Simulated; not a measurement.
# BaCo2P2 (I4/mmm): further runs on one cell, part 2 of 2

Aim: for BaCo2P2 (I4/mmm) in the cell below, make these runs: field gradients and densities at the nuclei; the cell as listed in the source, atoms relaxed.

DFT r²SCAN, scalar-relativistic, plane waves, PAW. The steps go on from the part before.

**3. The cell as listed in the source**

input.yaml

```yaml
crystal:
  lattice:
    - [-1.90285, 1.90285, 6.20575]
    - [1.90285, -1.90285, 6.20575]
    - [1.90285, 1.90285, -6.20575]
  atoms:
    - { symbol: Ba, position: [0.0, 0.0, 0.0] }
    - { symbol: Co, position: [0.75, 0.25, 0.5], spin: 0.61 }
    - { symbol: Co, position: [0.25, 0.75, 0.5], spin: 0.61 }
    - { symbol: P, position: [0.6612442281, 0.6612442281, 0.0] }
    - { symbol: P, position: [0.3387557719, 0.3387557719, 0.0] }
basis:
  ecutwfc: 500
  ecutrho_ratio: 4
kpoints:
  mp_grid: { grid: [14, 14, 14] }
hamiltonian:
  xc: r2scan
scf:
  occupations: { method: gaussian, width: 0.05 }
output:
  forces: true
  stress: true
  eigenvalues: true
  populations: true
  efg:
    contact_densities: true
    quadrupole_moments_barn: { Co: 0.42, Ba: 0.236 }
magnetization:
  spin_polarized: true
relax:
  f_tol: 0.01
  max_steps: 40
```

Command:

```sh
$ dft run input.yaml --threads 4 --pin off --max-ram 10240MiB --backend cpu --events-out ev --progress --plain --runs-dir out
```

Output:

```text
Warning: output.stress: scf.convergence.dr2_threshold = 1e-7 eV (the SCF's general default) is looser than the 5e-10 eV advised for a printed stress (1e-10 eV for each atom of the cell: 5). What an SCF threshold leaves in a stress goes as its square root, and in the free energy as the threshold itself, and one threshold admits the most on a small cell: of the crystals measured, under no hybrid functional and no lock of the moments, on runs that ended without the residual-converged pass, on stresses that held no estimate of that error, the worst erred by over 100 MPa in a component at 1e-7 eV an atom and by under 5 at 1e-10. Every solve of this run answers to scf.convergence.dr2_threshold, and the tensor of one is reported: a single SCF on the reported geometry and on this run's grids (its basis.xc_grid and basis.ecutrho_ratio typed), with scf.convergence.dr2_threshold at 5e-10 eV or tighter, prints it and tightens no other solve. Else set scf.convergence.dr2_threshold to 5e-10 eV or tighter. The threshold is an SCF's pass mark: one that does not reach it within its budget of iterations ends unconverged, or closes short of it on a stop that the run arms, and scf.convergence.dr2_threshold's page says what that costs each kind of run
Warning: RAYON_NUM_THREADS=4 ignored (pool sized by the plan → 4); use --threads N
basis.fft_grid_basis auto: the FFT boxes are laid along the combinations [[1, 0, 1], [0, 1, 1], [0, 0, 1]] of the cell's own vectors, 3.806, 3.806 and 6.764 Å long. The dense box has 30×30×50 points. Along the cell's own vectors, as sized, it would have 50×50×50, 2.78 times as many. Of the 16 symmetry operations that the crystal satisfies within crystal.symmetry.tolerance (time reversal apart; of a slab, those that keep its plane) the dense box along the cell's own vectors carries 16, and the one as laid loses 12 of those. basis.fft_grid_basis: typed keeps the cell's own vectors: state it where this run's energies or levels are differenced outside the engine with another run's, or held beside a run that keeps those vectors.
Ba: output.efg is read without spin–orbit coupling, which moves field gradients at and beside such atoms by some per cent and up to a factor of two; PAW files take it under magnetization.noncollinear and magnetization.spin_orbit
Engine: dft, aarch64-unknown-linux-gnu
Pseudopotentials: kind: paw
Pseudopotential: Ba, paw, valence charge 10, recommended cutoff 500 eV (meta_gga), Ba.paw
Pseudopotential: Co, paw, valence charge 17, recommended cutoff 500 eV (meta_gga), Co.paw
Pseudopotential: P, paw, valence charge 5, recommended cutoff 500 eV (meta_gga), P.paw
Functional definition: r2SCAN
  parameter k0 = 0.174
  parameter k1 = 0.065
  parameter a1 = 4.9479
  exchange = r2scan_x(k0 = k0, k1 = k1, a1 = a1)
  correlation = r2scan_c
Crystal: 5 atoms, lattice volume = 89.880 Å³
Basis set: ecut = 500 eV, 2267 PW (Γ), FFT grids on a1+a3, a2+a3, a3, exchange–correlation on 120×120×200 points (64 copies of the dense FFT grid, shifted against one another)
Bands: 34, of which v1, the nominal top of the filled ones, is band 27 counted from 1 (26 counted from 0)
Symmetry: 16 space group operations
Space group: I4/mmm (ITA 139), of the structure as read, at distance tolerance 4.5e-5 Å
Magnetic group: BNS 139.531 (UNI 1191), of the structure as read, at distance tolerance 4.5e-5 Å
k-points: 244 of 2744
Non-local potential: Ba, projectors of the file, l = 0: 3, l = 1: 2, l = 2: 2, l = 3: 2
Non-local potential: Co, projectors of the file, l = 0: 3, l = 1: 2, l = 2: 3, l = 3: 1
Non-local potential: P, projectors of the file, l = 0: 2, l = 1: 2, l = 2: 2
PAW form: soft (Blöchl's): semilocal exchange-correlation on the pseudo side does not see the compensation charge
PAW frozen core: Ba, regenerated for the run's functional (the file was generated under x = pbe(κ = 0.804, μ = 0.2195149727645171), c = pbe(β = 0.06672455060314922))
PAW frozen core: Co, regenerated for the run's functional (the file was generated under x = pbe(κ = 0.804, μ = 0.2195149727645171), c = pbe(β = 0.06672455060314922))
PAW frozen core: P, regenerated for the run's functional (the file was generated under x = pbe(κ = 0.804, μ = 0.2195149727645171), c = pbe(β = 0.06672455060314922))
PAW one-centre angular grid: Ba, 302 points (default); XC on 160 Gauss nodes
PAW one-centre angular grid: Co, 590 points (default); XC on 160 Gauss nodes
PAW one-centre angular grid: P, 302 points (default); XC on 160 Gauss nodes
Initial density: superposition of atomic densities (chi_scale 0.1, normalization cell, long waves kept (reshape's long-wave potential 0.04 eV rms))
Starting moments: Σ|m| = 1.22 μB on 2 of 5 sites
Initial wavefunctions: pseudopotential atomic-orbital guess
Functional: x = r2scan, c = r2scan; τ floored in thin density (d = 2e-4 eV/Å³)
SCF iter   1: F=—  HF=-17750.520227 eV  |F-HF|=—  |Δ(HF+E_count)|=         —  Δρ=7.07e-2 (↑7.07e-2 ↓6.00e-2)  dr2=1.68e1  dr2_τ=5.41e-2  dr2_m=3.27e-2  M=0.891 μB ∫|m|=1.090 μB  β_m=1.00  ethr=3.10e-3  ⟨swp⟩=9.7  Hψ=88633  notcnv=0
Mixer restart at iter 1: flushing history
preconditioner: auto → Kerker (q_TF=auto, 2.506 Å⁻¹)  [metal: Δε(μ)=0.001 eV  Ē_g=8.340 eV  σ=0.050 eV  W_gap=0.02  n_scr=24 (ndim 8)  ℏωp=23.5 eV  f_vac=0.000  D(μ)=4.43/eV (n_scr^D=32)]
spin=Collinear: Kerker preconditioning applied to the charge; magnetization (m = ρ↑ − ρ↓) channel mixes plain (no charge-response kernel on spin).
SCF iter   2: F=—  HF=-17746.442759 eV  |F-HF|=—  |Δ(HF+E_count)|=    4.08e0  Δρ=1.87e-2 (↑1.87e-2 ↓1.61e-2)  dr2=1.37e0  dr2_τ=3.53e-2  dr2_m=6.28e-2  M=1.107 μB ∫|m|=1.287 μB  β_m=1.00  ethr=3.10e-3  ⟨swp⟩=3.4  Hψ=38539  notcnv=0  defer=983  κ⁻¹=1.0e0(r=1)
SCF iter   3: F=—  HF=-17747.661168 eV  |F-HF|=—  |Δ(HF+E_count)|=    1.22e0  Δρ=1.40e-2 (↑1.38e-2 ↓1.40e-2)  dr2=6.32e-1  dr2_τ=7.70e-3  dr2_m=6.16e-3  M=1.124 μB ∫|m|=1.309 μB  β_m=1.00  ethr=2.55e-3  ⟨swp⟩=2.7  Hψ=27333  notcnv=0  defer=1037  κ⁻¹=2.0e-2(r=2)
SCF iter   4: F=—  HF=-17749.297389 eV  |F-HF|=—  |Δ(HF+E_count)|=    1.64e0  Δρ=1.04e-2 (↑1.04e-2 ↓9.73e-3)  dr2=3.40e-1  dr2_τ=1.05e-3  dr2_m=6.38e-4  M=1.083 μB ∫|m|=1.274 μB  β_m=1.00  ethr=1.17e-3  ⟨swp⟩=2.9  Hψ=26199  notcnv=0  defer=1035  κ⁻¹=4.7e-3(r=3)
SCF iter   5: F=—  HF=-17750.014595 eV  |F-HF|=—  |Δ(HF+E_count)|=   7.17e-1  Δρ=7.45e-3 (↑7.45e-3 ↓6.24e-3)  dr2=2.44e-1  dr2_τ=5.83e-4  dr2_m=9.10e-4  M=1.060 μB ∫|m|=1.258 μB  β_m=1.00  ethr=6.30e-4  ⟨swp⟩=3.0  Hψ=29216  notcnv=0  defer=1056  κ⁻¹=2.7e-4(r=4)
SCF iter   6: F=—  HF=-17750.189838 eV  |F-HF|=—  |Δ(HF+E_count)|=         —  Δρ=2.86e-3 (↑2.42e-3 ↓2.86e-3)  dr2=2.53e-2  dr2_τ=2.85e-4  dr2_m=1.22e-3  M=1.049 μB ∫|m|=1.260 μB  β_m=1.00  ethr=4.52e-4  ⟨swp⟩=3.0  Hψ=26793  notcnv=0  defer=1057
Mixer restart at iter 6: flushing history
SCF iter   7: F=—  HF=-17750.197111 eV  |F-HF|=—  |Δ(HF+E_count)|=   7.27e-3  Δρ=2.56e-3 (↑2.46e-3 ↓2.56e-3)  dr2=1.78e-2  dr2_τ=2.26e-4  dr2_m=2.61e-5  M=1.048 μB ∫|m|=1.263 μB  β_m=1.00  ethr=4.69e-5  ⟨swp⟩=2.1  Hψ=24171  notcnv=0  defer=1048  κ⁻¹=1.0e0(r=1)
SCF iter   8: F=—  HF=-17750.199440 eV  |F-HF|=—  |Δ(HF+E_count)|=   2.33e-3  Δρ=1.69e-3 (↑1.69e-3 ↓1.69e-3)  dr2=9.95e-3  dr2_τ=1.77e-4  dr2_m=8.11e-7  M=1.048 μB ∫|m|=1.266 μB  β_m=1.00  ethr=3.30e-5  ⟨swp⟩=1.9  Hψ=18050  notcnv=0  defer=1074  κ⁻¹=2.8e-1(r=2)
SCF iter   9: F=—  HF=-17750.199825 eV  |F-HF|=—  |Δ(HF+E_count)|=   3.84e-4  Δρ=6.14e-4 (↑5.40e-4 ↓6.14e-4)  dr2=8.78e-4  dr2_τ=2.81e-5  dr2_m=1.73e-5  M=1.046 μB ∫|m|=1.268 μB  β_m=1.00  ethr=1.84e-5  ⟨swp⟩=2.0  Hψ=32105  notcnv=0  defer=1079  κ⁻¹=5.8e-3(r=3)
SCF iter  10: F=—  HF=-17750.200091 eV  |F-HF|=—  |Δ(HF+E_count)|=   2.66e-4  Δρ=4.54e-4 (↑4.41e-4 ↓4.54e-4)  dr2=5.38e-4  dr2_τ=6.77e-6  dr2_m=1.65e-7  M=1.046 μB ∫|m|=1.266 μB  β_m=1.00  ethr=1.63e-6  ⟨swp⟩=2.1  Hψ=22815  notcnv=0  defer=1079  κ⁻¹=5.0e-3(r=4)
SCF iter  11: F=—  HF=-17750.200367 eV  |F-HF|=—  |Δ(HF+E_count)|=   2.77e-4  Δρ=2.02e-4 (↑2.02e-4 ↓1.55e-4)  dr2=9.56e-5  dr2_τ=6.15e-7  dr2_m=2.55e-6  M=1.045 μB ∫|m|=1.264 μB  β_m=1.00  ethr=9.97e-7  ⟨swp⟩=2.0  Hψ=30522  notcnv=0  defer=1079  κ⁻¹=7.3e-4(r=5)
SCF iter  12: F=—  HF=-17750.200347 eV  |F-HF|=—  |Δ(HF+E_count)|=   2.05e-5  Δρ=1.11e-4 (↑1.11e-4 ↓1.09e-4)  dr2=1.92e-5  dr2_τ=6.72e-7  dr2_m=2.57e-7  M=1.046 μB ∫|m|=1.265 μB  β_m=1.00  ethr=1.77e-7  ⟨swp⟩=2.4  Hψ=27577  notcnv=0  defer=1079  κ⁻¹=3.0e-4(r=6)
SCF iter  13: F=—  HF=-17750.200343 eV  |F-HF|=—  |Δ(HF+E_count)|=   4.03e-6  Δρ=1.00e-4 (↑1.00e-4 ↓8.29e-5)  dr2=1.39e-5  dr2_τ=2.26e-7  dr2_m=2.72e-7  M=1.047 μB ∫|m|=1.266 μB  β_m=1.00  ethr=3.55e-8  ⟨swp⟩=2.0  Hψ=29853  notcnv=0  defer=1079  κ⁻¹=2.7e-5(r=7)
SCF iter  14: F=—  HF=-17750.200350 eV  |F-HF|=—  |Δ(HF+E_count)|=   6.66e-6  Δρ=7.42e-5 (↑7.42e-5 ↓7.42e-5)  dr2=1.16e-5  dr2_τ=6.76e-8  dr2_m=1.29e-8  M=1.046 μB ∫|m|=1.265 μB  β_m=1.00  ethr=2.58e-8  ⟨swp⟩=2.5  Hψ=27734  notcnv=0  defer=1079  κ⁻¹=1.1e-5(r=8)
SCF iter  15: F=-17750.200349 eV  HF=-17750.200349 eV  |F-HF|=2.16e-9  |Δ(HF+E_count)|=   4.28e-7  Δρ=1.66e-5 (↑1.66e-5 ↓1.46e-5)  dr2=5.69e-7  dr2_τ=7.39e-9  dr2_m=7.11e-9  M=1.046 μB ∫|m|=1.265 μB  ethr=4.63e-9  ⟨swp⟩=11.1  Hψ=95733  notcnv=0
SCF 1 converged in 15 iterations: F = -17750.200349 eV  dr2 = 5.69e-7
relax step   1: F+E_penalty+E_count = -17750.20034916 eV  Δ(F+E_penalty+E_count) = +0.000e0 eV  max|allowed force component| = 5.939e-2 eV/Å  Δτ_max = 0.0000 Å  (15 SCF iters, dr2 threshold 2.50e-6 eV, accepted)
[... 16 lines left out ...]
relax step   2: F+E_penalty+E_count = -17750.20055399 eV  Δ(F+E_penalty+E_count) = -2.048e-4 eV  max|allowed force component| = 2.143e-2 eV/Å  Δτ_max = 0.0025 Å  (9 SCF iters, dr2 threshold 2.20e-7 eV, accepted)
[... 12 lines left out ...]
relax step   3: F+E_penalty+E_count = -17750.20058479 eV  Δ(F+E_penalty+E_count) = -3.080e-5 eV  max|allowed force component| = 6.229e-5 eV/Å  Δτ_max = 0.0014 Å  (9 SCF iters, accepted)
iter 1 solved again at ethr=3.54e-12 eV; its pass at ethr=3.10e-3 eV (dr2=1.91e-9 eV) is discarded
SCF iter   1: F=—  HF=-17750.200585 eV  |F-HF|=—  |Δ(HF+E_count)|=         —  Δρ=1.20e-6 (↑1.20e-6 ↓1.06e-6)  dr2=2.32e-9  dr2_τ=5.80e-11  dr2_m=1.43e-11  M=1.048 μB ∫|m|=1.267 μB  β_m=1.00  ethr=3.54e-12  ⟨swp⟩=2.0  Hψ=67999  notcnv=0
preconditioner: auto → Kerker (q_TF=auto, 2.131 Å⁻¹)  [metal: Δε(μ)=0.008 eV  Ē_g=8.485 eV  σ=0.050 eV  W_gap=0.09  n_scr=12 (ndim 8)  ℏωp=23.5 eV  f_vac=0.000  D(μ)=2.18/eV (n_scr^D=12)]
spin=Collinear: Kerker preconditioning applied to the charge; magnetization (m = ρ↑ − ρ↓) channel mixes plain (no charge-response kernel on spin).
SCF iter   2: F=-17750.200585 eV  HF=-17750.200585 eV  |F-HF|=4.18e-10  |Δ(HF+E_count)|=  3.27e-10  Δρ=1.07e-6 (↑9.20e-7 ↓1.07e-6)  dr2=2.67e-9  dr2_τ=4.68e-11  dr2_m=7.91e-12  M=1.048 μB ∫|m|=1.267 μB  ethr=3.54e-12  ⟨swp⟩=2.0  Hψ=46472  notcnv=0
SCF 4 converged in 2 iterations: F = -17750.200585 eV  dr2 = 2.67e-9
SCF converged after 2 iterations
Stability not checked: this state was not tested for a lower state beside it, because the mixer in use, unlike msr1, does not test its closes by its own steps (another_mixer; see scf.mixing.algorithm and scf.lower_state_search)
Magnetization: 1.0477 μB (27.5239 up, 26.4761 down)
Absolute magnetization: 1.2679 μB (∫|ρ↑−ρ↓|, with the PAW one-centre terms)
Spin contamination: 0.0584 ħ² per cell (⟨S²⟩ above its minimum at these occupations)
Per-site moments (μB) at R_I (Å): [(0.0008621548152121267, 1.384348457260597), (0.5531783978970165, 0.9061503916699443), (0.5531783978970165, 0.9061503916699443), (0.0009132771341760805, 0.9061503916699443), (0.0009132771341760529, 0.9061503916699448)]
Free energy (F): -17750.200585 eV
Harris-Foulkes:  -17750.200585 eV  (|F-HF|=4.18e-10)
Internal energy: -17750.197864 eV  (E = F + TS)
E sigma→0 (E₀):  -17750.199225 eV
Entropy (-TS):   -0.002721 eV (-0.544 meV/atom)
Fermi energy:    12.349750 eV
--- Per-component energies (eV) ---
  E_band       = -717.596132
  E_kinetic    = 1230.512865
  E_local      = -10191.113890  (includes V_loc(G=0)·N_el)
  E_nonlocal   = 1038.753944
  E_hartree    = 4490.224648
  E_xc         = -593.664405
  E_vxc        = -744.297782  (∫ρ·V_xc dr)
  E_paw        = -9455.269589  (= ΣΔE_a)
  E_vpaw       = -1074.751359  (= ΣTr[D̂ρ^β])
  E_aug_tail   = 0.000071  (compensation charges beyond the density's cutoff)
  E_vtau       = 42.855738  (kinetic-family band-sum trace: ∫τ·v_τ [+ j·A + Jᵃ·Aᵃ] dr)
  E_ewald      = -4268.939828
  E_core_change = -0.701681  (= ΣΔE_core)
  E_smearing   = -0.002721  (= −TS)
  E_closure    = 0.000000  (closes the sum)
  Σ components = -17750.200585   (vs F -17750.200585, Δ=0.00e0)
--- Forces (eV/Å), atoms counted from 1 ---
  atom   1  Ba     0.00000000     0.00000000     0.00000000
  atom   2  Co     0.00000000     0.00000000     0.00000000
  atom   3  Co     0.00000000     0.00000000    -0.00000000
  atom   4  P     -0.00000000    -0.00000000     0.00006672
  atom   5  P      0.00000000    -0.00000000    -0.00006672
  max |Σ_I F_I| component: 3.47e-18 eV/Å
--- Stress (GPa, compression-positive) ---
       -0.377158      -0.000000      -0.000000
       -0.000000      -0.377158       0.000000
       -0.000000      -0.000000      -0.831398
  P = ⅓ Tr σ = -0.5286 GPa (-5.286 kbar)
--- PAW observables at the nuclei: V_zz in 10²¹ V/m², potentials from the cell's mean, atoms counted from 1 ---
  atom   1  Ba V_zz =   -11.075302   η = 0.0000   by run symmetry: allowed   C_q = -63.2007 MHz
            electrostatic potential = -9625.259897 V   contact ρ = 2064265.586316 e/Å³   contact ρ_s (e/Å³): all electrons -0.031000, valence -0.021502
  atom   2  Co V_zz =    -1.721612   η = 0.0000   by run symmetry: allowed   C_q = -17.4839 MHz
            electrostatic potential = -3388.148996 V   contact ρ = 114579.417770 e/Å³   contact ρ_s (e/Å³): all electrons +0.280565, valence +1.750560
  atom   3  Co V_zz =    -1.721612   η = 0.0000   by run symmetry: allowed   C_q = -17.4839 MHz
            electrostatic potential = -3388.148996 V   contact ρ = 114579.417770 e/Å³   contact ρ_s (e/Å³): all electrons +0.280565, valence +1.750560
  atom   4  P  V_zz =    +0.131878   η = 0.0000   by run symmetry: allowed
            electrostatic potential = -1498.990740 V   contact ρ = 15993.828346 e/Å³   contact ρ_s (e/Å³): all electrons +0.195496, valence +0.183401
  atom   5  P  V_zz =    +0.131878   η = 0.0000   by run symmetry: allowed
            electrostatic potential = -1498.990740 V   contact ρ = 15993.828346 e/Å³   contact ρ_s (e/Å³): all electrons +0.195496, valence +0.183401
--- Band table (eV; the first three rows and the last of 488) ---
  k-point 0 ↑: bands = ["-86.6338", "-86.6207", "-48.6753", "-48.6753", "-48.6015", "-48.6015", "-48.1843", "-48.1681", "-16.7831", "-1.9307", "-1.2479", "-1.2479", "-0.9216", "1.6384", "6.6774", "7.7468", "7.9871", "7.9871", "8.3176", "8.5746", "8.5746", "10.4750", "10.7203", "10.9735", "11.1961", "11.4663", "11.4663", "12.7699", "14.8084", "14.8084", "15.0279", "16.0051", "16.2115", "16.7936"]
[... 3 lines left out ...]
--- Relaxed structure (3 steps of the walk, 3 accepted, 0 SCFs on fresh bases) ---
  F+E_penalty+E_count = -17750.20058479 eV   max|allowed force component| = 6.229e-5 eV/Å
  atoms:
    - { symbol: Ba, position: [-3.4941857873279114e-21, -3.494185787327932e-21, -5.799974438868168e-35] }
    - { symbol: Co, position: [0.75, 0.25000000000000006, 0.5] }
    - { symbol: Co, position: [0.25000000000000006, 0.75, 0.5] }
    - { symbol: P, position: [0.6615640146485375, 0.6615640146485375, 2.3840385730317008e-35] }
    - { symbol: P, position: [0.3384359853514627, 0.3384359853514627, 2.3840385730317014e-35] }
--- Löwdin populations: 5 sites ---
  site symbol       q [e]    m [muB]
     0     Ba      8.3509    -0.0015
     1     Co     16.6402     0.5340
     2     Co     16.6402     0.5340
     3      P      5.6702     0.0257
     4      P      5.6702     0.0257
  spilling = 0.019044 (of n_electrons = 54.000000)
```

Wall time 4.1 min (4 threads of Arm Neoverse V1, shared host); peak memory 2.3 GiB.

How the relaxation went:

| step | energy from step 1 (meV/atom) | largest force component (eV/Å) |
| --- | --- | --- |
| 1 | 0.0 | 0.059 |
| 2 | 0.0 | 0.021 |
| 3 | 0.0 | 0.000 |

Step 1 is the start.

Result: volume 17.976 Å³/atom, pressure -0.53 GPa, a metal on this mesh, moments in the atoms' spheres Co 0.55 μB.

| site | Vzz (10²¹ V/m²) | η | isotope | CQ (MHz) |
| --- | --- | --- | --- | --- |
| Ba1 | -11.075 | 0.00 | 137Ba | -63.20 |
| Co2 | -1.722 | 0.00 | 59Co | -17.48 |
| Co3 | -1.722 | 0.00 | 59Co | -17.48 |
| P4 | 0.132 | 0.00 | - | - |
| P5 | 0.132 | 0.00 | - | - |

**4. What came out**

The summary covers parts 1 to 2.

| quantity | value |
| --- | --- |
| largest field gradient | -11.05 × 10²¹ V/m² at Ba1 |
| largest field gradient (listed cell) | -11.08 × 10²¹ V/m² at Ba1 |
| pressure at the listed cell | -0.5 GPa |

**Reading.** At the listed cell this level shows -0.5 GPa: it wants a smaller volume, 17.85 against 17.98 Å³/atom.
